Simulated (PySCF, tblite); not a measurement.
# C8H13BS: geometry, infrared bands and NMR shifts

What infrared bands and NMR shifts should C8H13BS (`CC(C)CBc1cccs1`) show?

Computed with tblite 0.8.0 and PySCF 2.14.0, with density-fitted response routines of our own, on a single molecule in the gas phase. Atoms are numbered from 0 throughout.

### 1 The molecule as given

23 atoms, charge 0, multiplicity 1; geometry from: force field or distance geometry start.

Bonds of the start (Å): C0–C1 1.51, C1–C2 1.50, C1–C3 1.50, C3–B4 1.59, B4–C5 1.58, C5–C6 1.35, C6–C7 1.37, C7–C8 1.36, C8–S9 1.67, S9–C5 1.68, C0–H10 1.13, C0–H11 1.08, C0–H12 1.13, C1–H13 1.11, C2–H14 1.11, C2–H15 1.13, C2–H16 1.10, C3–H17 1.13, C3–H18 1.11, B4–H19 1.18, C6–H20 1.10, C7–H21 1.10, C8–H22 1.11.

### 2 Relaxing the molecule with GFN2-xTB

What the job is given:

```
{"job": {"kind": "relax", "xc": "GFN2-xTB", "basis": "xTB"}, "charge": 0, "multiplicity": 1}
C     -1.908800     1.094900     0.995000
C     -2.076800    -0.087900     0.070600
C     -2.990500     0.305600    -1.057000
C     -0.789500    -0.610500    -0.488000
B      0.252000    -1.109000     0.611400
C      1.669200    -0.426600     0.521200
C      2.804900    -1.063500     0.153400
C      3.942700    -0.307200     0.151800
C      3.763800     0.989400     0.514700
S      2.140200     1.151000     0.848200
H     -2.178600     2.016900     0.399500
H     -0.920600     1.208100     1.415400
H     -2.635000     1.059700     1.857900
H     -2.565200    -0.899600     0.654200
H     -2.608400     1.186100    -1.620300
H     -4.006400     0.619800    -0.660800
H     -3.074200    -0.528500    -1.773100
H     -1.035800    -1.461600    -1.185800
H     -0.348100     0.221700    -1.084000
H      0.244500    -2.249500     0.903000
H      2.814200    -2.130600    -0.115200
H      4.930200    -0.698600    -0.129100
H      4.571400     1.747000     0.573000
```

The run is started by

```bash
> OMP_NUM_THREADS=1 python probes_run.py task.json out
```

The driver reads the jobs from task.json and runs them one after another.

Log:

```text
step      E/eV     max force
  0    -766.68988    3.953
  1    -767.13819    1.436
  2    -767.26547    1.112
  3    -767.34668    0.660
  4    -767.39512    0.616
  5    -767.41421    0.421
  6    -767.42885    0.366
  7    -767.44092    0.317
  8    -767.45194    0.273
  9    -767.46224    0.309
 10    -767.47229    0.284
 11    -767.48073    0.233
 12    -767.48806    0.230
 13    -767.49638    0.263
 14    -767.50766    0.335
 15    -767.52115    0.344
 16    -767.53382    0.226
 17    -767.54380    0.190
 18    -767.55233    0.230
 19    -767.56102    0.208
 20    -767.56813    0.157
 21    -767.57372    0.163
 22    -767.57938    0.155
 23    -767.58608    0.215
 24    -767.59367    0.212
 25    -767.60065    0.163
 26    -767.60665    0.163
 27    -767.61278    0.168
 28    -767.61956    0.180
 29    -767.62589    0.183
 30    -767.63099    0.140
 31    -767.63549    0.173
 32    -767.64021    0.164
 33    -767.64457    0.128
 34    -767.64764    0.134
 35    -767.65014    0.130
 36    -767.65340    0.170
 37    -767.66165    0.222
 38    -767.66890    0.215
 39    -767.67759    0.177
 40    -767.68514    0.176
 41    -767.69437    0.224
 42    -767.70472    0.248
 43    -767.71155    0.195
 44    -767.71141    0.257
 45    -767.71807    0.117
 46    -767.72034    0.107
 47    -767.72624    0.075
 48    -767.72798    0.080
 49    -767.72948    0.093
 50    -767.73069    0.085
 51    -767.73255    0.085
 52    -767.73430    0.075
 53    -767.73612    0.084
 54    -767.73795    0.100
 55    -767.74006    0.102
 56    -767.74205    0.078
 57    -767.74360    0.068
 58    -767.74485    0.076
 59    -767.74627    0.079
 60    -767.74823    0.084
 61    -767.75055    0.117
 62    -767.75250    0.121
 63    -767.75434    0.099
 64    -767.75630    0.098
 65    -767.76099    0.117
 66    -767.76465    0.183
 67    -767.76945    0.178
 68    -767.77321    0.160
 69    -767.77685    0.157
 70    -767.77946    0.145
 71    -767.78199    0.106
 72    -767.78419    0.111
 73    -767.78754    0.088
 74    -767.79022    0.105
 75    -767.79374    0.096
 76    -767.79614    0.108
 77    -767.79826    0.082
 78    -767.79997    0.113
 79    -767.80159    0.083
 80    -767.80265    0.082
 81    -767.80349    0.048
 82    -767.80422    0.052
 83    -767.80492    0.051
 84    -767.80555    0.055
 85    -767.80598    0.041
 86    -767.80622    0.043
 87    -767.80641    0.030
 88    -767.80663    0.039
 89    -767.80693    0.041
 90    -767.80718    0.041
 91    -767.80743    0.039
 92    -767.80769    0.032
 93    -767.80798    0.035
 94    -767.80824    0.033
 95    -767.80849    0.034
 96    -767.80874    0.034
 97    -767.80905    0.039
 98    -767.80941    0.048
 99    -767.80983    0.046
100    -767.81020    0.042
101    -767.81049    0.036
102    -767.81073    0.031
103    -767.81098    0.047
104    -767.81124    0.038
105    -767.81150    0.029
106    -767.81165    0.031
107    -767.81187    0.039
108    -767.81212    0.040
109    -767.81237    0.038
110    -767.81256    0.028
111    -767.81271    0.029
112    -767.81287    0.029
113    -767.81307    0.024
114    -767.81324    0.021
115    -767.81336    0.020
116    -767.81343    0.021
117    -767.81352    0.024
118    -767.81364    0.022
119    -767.81378    0.020
120    -767.81394    0.027
121    -767.81411    0.034
122    -767.81430    0.035
123    -767.81453    0.032
124    -767.81480    0.030
125    -767.81502    0.028
126    -767.81516    0.025
127    -767.81527    0.020
128    -767.81536    0.019
129    -767.81549    0.027
130    -767.81567    0.039
131    -767.81589    0.039
132    -767.81614    0.029
133    -767.81637    0.029
134    -767.81657    0.032
135    -767.81674    0.031
136    -767.81688    0.028
137    -767.81699    0.026
138    -767.81709    0.022
139    -767.81720    0.032
140    -767.81729    0.024
141    -767.81735    0.016
142    -767.81739    0.015
143    -767.81745    0.019
144    -767.81753    0.023
145    -767.81764    0.019
146    -767.81778    0.022
147    -767.81792    0.021
148    -767.81805    0.030
149    -767.81817    0.026
150    -767.81825    0.014
151    -767.81830    0.012
152    -767.81832    0.011
153    -767.81834    0.009
```

Relaxation path: (not every step is listed)

```csv
step,energy from step 0 (eV),largest force (eV/Å)
0,0.0000,3.9527
1,-0.4483,1.4359
2,-0.5756,1.1119
3,-0.6568,0.6600
4,-0.7052,0.6165
5,-0.7243,0.4213
6,-0.7390,0.3663
7,-0.7510,0.3171
8,-0.7621,0.2728
22,-0.8895,0.1552
36,-0.9635,0.1702
50,-1.0408,0.0852
64,-1.0664,0.0985
78,-1.1101,0.1130
92,-1.1178,0.0323
106,-1.1218,0.0309
120,-1.1241,0.0273
134,-1.1267,0.0325
148,-1.1282,0.0300
149,-1.1283,0.0262
150,-1.1284,0.0145
151,-1.1284,0.0121
152,-1.1284,0.0108
153,-1.1285,0.0094
```

Close pairs (by a distance rule), those that changed most:

```csv
bond,before (Å),after (Å),change (Å)
C5–S9,1.679,1.750,+0.072
B4–C5,1.576,1.526,-0.049
C2–H15,1.135,1.088,-0.046
C8–S9,1.665,1.708,+0.042
C0–H10,1.130,1.088,-0.042
C1–C3,1.497,1.538,+0.041
C0–H12,1.128,1.088,-0.040
C6–C7,1.366,1.403,+0.037
```

The end geometry stands in the next job.

### 3 Vibrational analysis with GFN2-xTB

What the job is given:

```
{"job": {"kind": "ir", "xc": "GFN2-xTB", "basis": "xTB"}, "charge": 0, "multiplicity": 1}
C     -1.789013     0.753487     1.187603
C     -2.082897    -0.154868    -0.004065
C     -3.173802     0.456394    -0.880394
C     -0.795881    -0.386426    -0.814019
B      0.343779    -1.112329     0.003816
C      1.747430    -0.521487     0.100922
C      2.857073    -1.035829     0.736304
C      4.004038    -0.232154     0.650299
C      3.777333     0.912461    -0.055164
S      2.169143     1.016732    -0.619809
H     -1.418639     1.718016     0.845540
H     -1.031889     0.303660     1.826757
H     -2.688844     0.919569     1.776787
H     -2.437648    -1.119596     0.374860
H     -2.843543     1.411728    -1.284160
H     -4.080663     0.625191    -0.302774
H     -3.415708    -0.202401    -1.711952
H     -1.055000    -1.013489    -1.673744
H     -0.471527     0.575413    -1.220137
H      0.125835    -2.127445     0.549794
H      2.833365    -1.979685     1.252330
H      4.953478    -0.483214     1.089709
H      4.468830     1.703257    -0.272549
```

Log:

```text
mode    cm-1     km/mol
  1      11.3      0.24
  2      41.2      0.41
  3      62.2      0.13
  4     127.9      0.14
  5     169.6      0.07
  6     211.6      0.00
  7     233.5      0.05
  8     253.0      0.03
  9     279.0      0.12
 10     377.5      0.13
 11     395.7      0.87
 12     435.1      0.10
 13     460.9      2.03
 14     538.8      1.04
 15     549.3      3.40
 16     648.7      8.25
 17     692.6     30.89
 18     737.6     18.44
 19     751.3     17.09
 20     807.2     70.17
 21     826.4      0.58
 22     858.9      0.30
 23     862.1     13.31
 24     876.7      0.64
 25     944.8      2.16
 26     948.0      2.38
 27     984.3      2.14
 28    1001.3      1.08
 29    1033.8      1.28
 30    1064.0     16.22
 31    1079.1      3.64
 32    1086.6     31.65
 33    1129.1     12.02
 34    1165.6     33.80
 35    1181.5     28.97
 36    1210.7     24.78
 37    1213.9    109.06
 38    1276.1     22.33
 39    1332.1      6.08
 40    1339.4     10.44
 41    1348.0     83.76
 42    1407.5      4.71
 43    1419.5     97.07
 44    1420.5      6.55
 45    1477.1      1.81
 46    1497.8      0.33
 47    1500.4      1.38
 48    1507.6      2.70
 49    1509.9      2.61
 50    1520.9     68.30
 51    2617.2    145.90
 52    2928.0     27.60
 53    2938.0     56.00
 54    2968.0     54.08
 55    3020.9      7.37
 56    3021.1      8.77
 57    3025.6    118.42
 58    3027.9     66.69
 59    3031.4     45.02
 60    3032.4     34.06
 61    3118.3     14.91
 62    3128.5     36.04
 63    3154.6     10.51
```

The strongest bands and the atoms that carry them (share of the mass-weighted mode):

```csv
cm⁻¹,km/mol,atoms
807,70.2,"C3 22 %, H17 20 %, H19 17 %, B4 14 %"
1214,109.1,"H21 23 %, B4 21 %"
1348,83.8,"C7 16 %, C6 12 %, H13 12 %, H18 11 %"
1420,97.1,"C7 37 %, C6 24 %, C5 15 %, C8 15 %"
1521,68.3,"C6 25 %, C5 25 %, C7 23 %, C8 18 %"
2617,145.9,H19 92 %
3026,118.4,"H12 38 %, H14 19 %, H10 18 %, H15 16 %"
3028,66.7,"H11 40 %, H16 28 %, H14 11 %"
```

### 4 Nuclear shieldings: PBE0/pcSseg-1

Settings changed since step 3:

```diff
@@ -1,2 +1,2 @@
-{"job": {"kind": "ir", "xc": "GFN2-xTB", "basis": "xTB"}, "charge": 0, "multiplicity": 1}
+{"job": {"kind": "nmr", "xc": "PBE0", "basis": "pcSseg-1"}, "charge": 0, "multiplicity": 1}
 C     -1.789013     0.753487     1.187603
```

Method: GIAO PBE0/pcSseg-1 NMR shielding, non-relativistic, gas phase.

Log:

```text
coarse grid: 19464 points
cycle   1  E = -734.9679976536  dE =  1.343e+00  |g| = 4.990e-01  |ddm| = 4.366e+00
cycle   2  E = -734.9368161077  dE =  3.118e-02  |g| = 6.066e-01  |ddm| = 1.115e+00
cycle   3  E = -735.0355272148  dE = -9.871e-02  |g| = 1.195e-01  |ddm| = 7.066e-01
cycle   4  E = -735.0390447531  dE = -3.518e-03  |g| = 4.434e-02  |ddm| = 1.594e-01
cycle   5  E = -735.0395290017  dE = -4.842e-04  |g| = 1.368e-02  |ddm| = 5.261e-02
cycle   6  E = -735.0395754123  dE = -4.641e-05  |g| = 5.249e-03  |ddm| = 1.998e-02
cycle   7  E = -735.0395823322  dE = -6.920e-06  |g| = 1.472e-03  |ddm| = 6.424e-03
final grid: 182456 points
cycle   8  E = -735.1015863629  dE = -5.673e-05  |g| = 1.130e-02  |ddm| = 4.144e-02
cycle   9  E = -735.1015643044  dE =  2.206e-05  |g| = 1.451e-02  |ddm| = 2.420e-02
cycle  10  E = -735.1016191853  dE = -5.488e-05  |g| = 1.508e-03  |ddm| = 1.523e-02
cycle  11  E = -735.1016198077  dE = -6.224e-07  |g| = 4.689e-04  |ddm| = 2.306e-03
cycle  12  E = -735.1016198628  dE = -5.506e-08  |g| = 1.235e-04  |ddm| = 5.178e-04
cycle  13  E = -735.1016198661  dE = -3.308e-09  |g| = 4.402e-05  |ddm| = 1.338e-04
cycle  14  E = -735.1016198666  dE = -4.545e-10  |g| = 1.608e-05  |ddm| = 4.988e-05
converged SCF energy = -735.1016198666

GIAO shielding tensors (ppm)
atom      isotropic    diamagn.    paramagn.     s11        s22        s33       span
  0 C      158.153     249.926     -91.774    142.749    149.754    181.954     39.205
  1 C      154.408     246.010     -91.602    147.884    155.543    159.798     11.914
  2 C      157.566     245.915     -88.349    138.984    146.851    186.864     47.880
  3 C      144.759     253.788    -109.029    121.929    141.750    170.598     48.669
  4 B       33.997     190.865    -156.868    -31.617     15.634    117.974    149.591
  5 C       26.025     259.033    -233.008    -50.911     -0.921    129.908    180.819
  6 C       36.634     250.231    -213.597    -44.334     11.255    142.981    187.316
  7 C       53.480     256.643    -203.162    -28.110     39.912    148.639    176.748
  8 C       38.231     266.190    -227.959    -60.514     28.601    146.606    207.121
  9 S      236.049    1058.670    -822.620     80.603    220.079    407.466    326.863
 10 H       31.051      32.347      -1.297     27.756     30.473     34.923      7.166
 11 H       31.125      32.409      -1.284     26.537     30.830     36.008      9.471
 12 H       30.672      30.588       0.084     26.452     27.953     37.612     11.160
 13 H       29.490      32.403      -2.913     26.036     27.515     34.918      8.882
 14 H       30.838      29.666       1.172     27.295     29.720     35.498      8.202
 15 H       30.519      28.182       2.337     26.343     27.761     37.454     11.111
 16 H       30.382      28.896       1.486     26.469     27.837     36.840     10.371
 17 H       30.151      32.937      -2.786     26.493     29.161     34.800      8.307
 18 H       30.049      35.266      -5.217     25.737     28.916     35.493      9.755
 19 H       24.450      32.375      -7.924     19.783     24.956     28.612      8.829
 20 H       23.782      31.593      -7.811     20.902     23.507     26.938      6.036
 21 H       24.235      29.187      -4.953     21.071     24.537     27.096      6.025
 22 H       23.808      31.087      -7.279     21.099     23.079     27.247      6.147
```

Run time: 2.6 min. Hardware: 1 thread of Intel Xeon at 2.50GHz, shared host; peak memory 1.1 GiB.

Shifts follow as δ = σ(reference) − σ, with reference shieldings (ppm) from runs at the same level and on the same kind of geometry: ¹H TMS 31.72, ¹³C TMS 186.9, ¹¹B BF3·OEt2 100.1, ³³S CS2 504. The references are single molecules in the gas phase. Atoms listed in one row are averaged.

```csv
atoms,environment,σ (ppm),δ (ppm),δ scaled to CDCl3
C5,substituted aromatic carbon next to the ring sulfur,26.0,160.9,150.7
C6,aromatic CH,36.6,150.3,144.8
C8,aromatic CH next to the ring sulfur,38.2,148.7,138.8
C7,aromatic CH,53.5,133.4,128.3
C3,sp3 CH2 bonded to B,144.8,42.2,39.2
C1,sp3 CH,154.4,32.5,29.8
"C0, C2",methyl carbon,157.9,29.1,26.5
H20,hydrogen on an aromatic CH,23.78,7.93,7.59
H22,hydrogen on an aromatic CH next to the ring sulfur,23.81,7.91,7.56
H21,hydrogen on an aromatic CH,24.23,7.48,7.16
H19,hydrogen on a boron bonded to 2 C,24.45,7.27,–
H13,hydrogen on an sp3 CH,29.49,2.23,2.21
"H17, H18",hydrogen on an sp3 CH2 bonded to B,30.10,1.62,1.63
"H10, H11, H12, H14, H15, H16",hydrogen on a methyl carbon,30.76,0.95,1.00
B4,"boron bonded to 2 C, H",34.0,66.1,–
S9,aromatic ring sulfur,236,268,–
```

The scaled column applies a straight-line fit of computed shieldings to shifts measured in CDCl3, with any fitted terms for Cl, Br or S neighbours (root-mean-square error 0.16 ppm for H, 1.9 ppm for C).

The run also stored atomic charges by several schemes (e):

```csv
atoms,Mulliken,IAO,Hirshfeld,ESP fit
"C0, C2",-0.21,-0.42,-0.12,-0.54
C1,-0.39,-0.07,-0.01,0.55
C3,-0.41,-0.40,-0.15,-0.50
B4,0.51,0.11,0.13,0.30
C5,-0.52,-0.27,-0.11,-0.15
C6,-0.05,-0.13,-0.05,-0.07
C7,-0.04,-0.19,-0.07,-0.24
C8,-0.25,-0.29,-0.07,-0.16
S9,0.25,0.35,0.13,0.02
```

Mayer bond orders: C0–C1 1.03, C1–C2 1.04, C1–C3 1.01, C3–B4 0.96, B4–C5 0.96, C5–C6 1.51, C6–C7 1.32, C7–C8 1.52, C8–S9 1.23, S9–C5 1.15.

Ring of atoms C5, C6, C7, C8, S9: NICS(0) -11.3, NICS(1) -11.5, NICS(1)zz -27.3 ppm (means of both faces).

### 5 Summary of results

```
                                                               quantity                                             value
                              strongest single infrared mode (GFN2-xTB)                             2617 cm⁻¹, 146 km/mol
                                           zero-point energy (GFN2-xTB)                                    118.4 kcal/mol
¹³C shifts against TMS (PBE0/pcSseg-1, means over atoms taken as alike)  160.9, 150.3, 148.7, 133.4, 42.2, 32.5, 29.1 ppm
 ¹H shifts against TMS (PBE0/pcSseg-1, means over atoms taken as alike)      7.93, 7.91, 7.48, 7.27, 2.23, 1.62, 0.95 ppm
                            ¹¹B shifts against BF3·OEt2 (PBE0/pcSseg-1)                                          66.1 ppm
                                 ³³S shifts against CS2 (PBE0/pcSseg-1)                                           268 ppm
```

**Reading.** Over 153 steps the energy fell by 1.128 eV; of the close pairs, C5–S9 changed most, 1.679 to 1.750 Å. No mode is imaginary among the 63: a minimum at this level. The strongest single mode, at 2617 cm⁻¹, moves mainly H19. Unscaled tight-binding wavenumbers are off by several per cent, some by more. Its intensities can rank the bands wrongly. At PBE0/pcSseg-1: The largest span, 327 ppm, is at S9, where the paramagnetic term is -823 ppm. NICS(1)zz of -27 ppm above the planar ring from C5 marks a diatropic (aromatic) ring current.
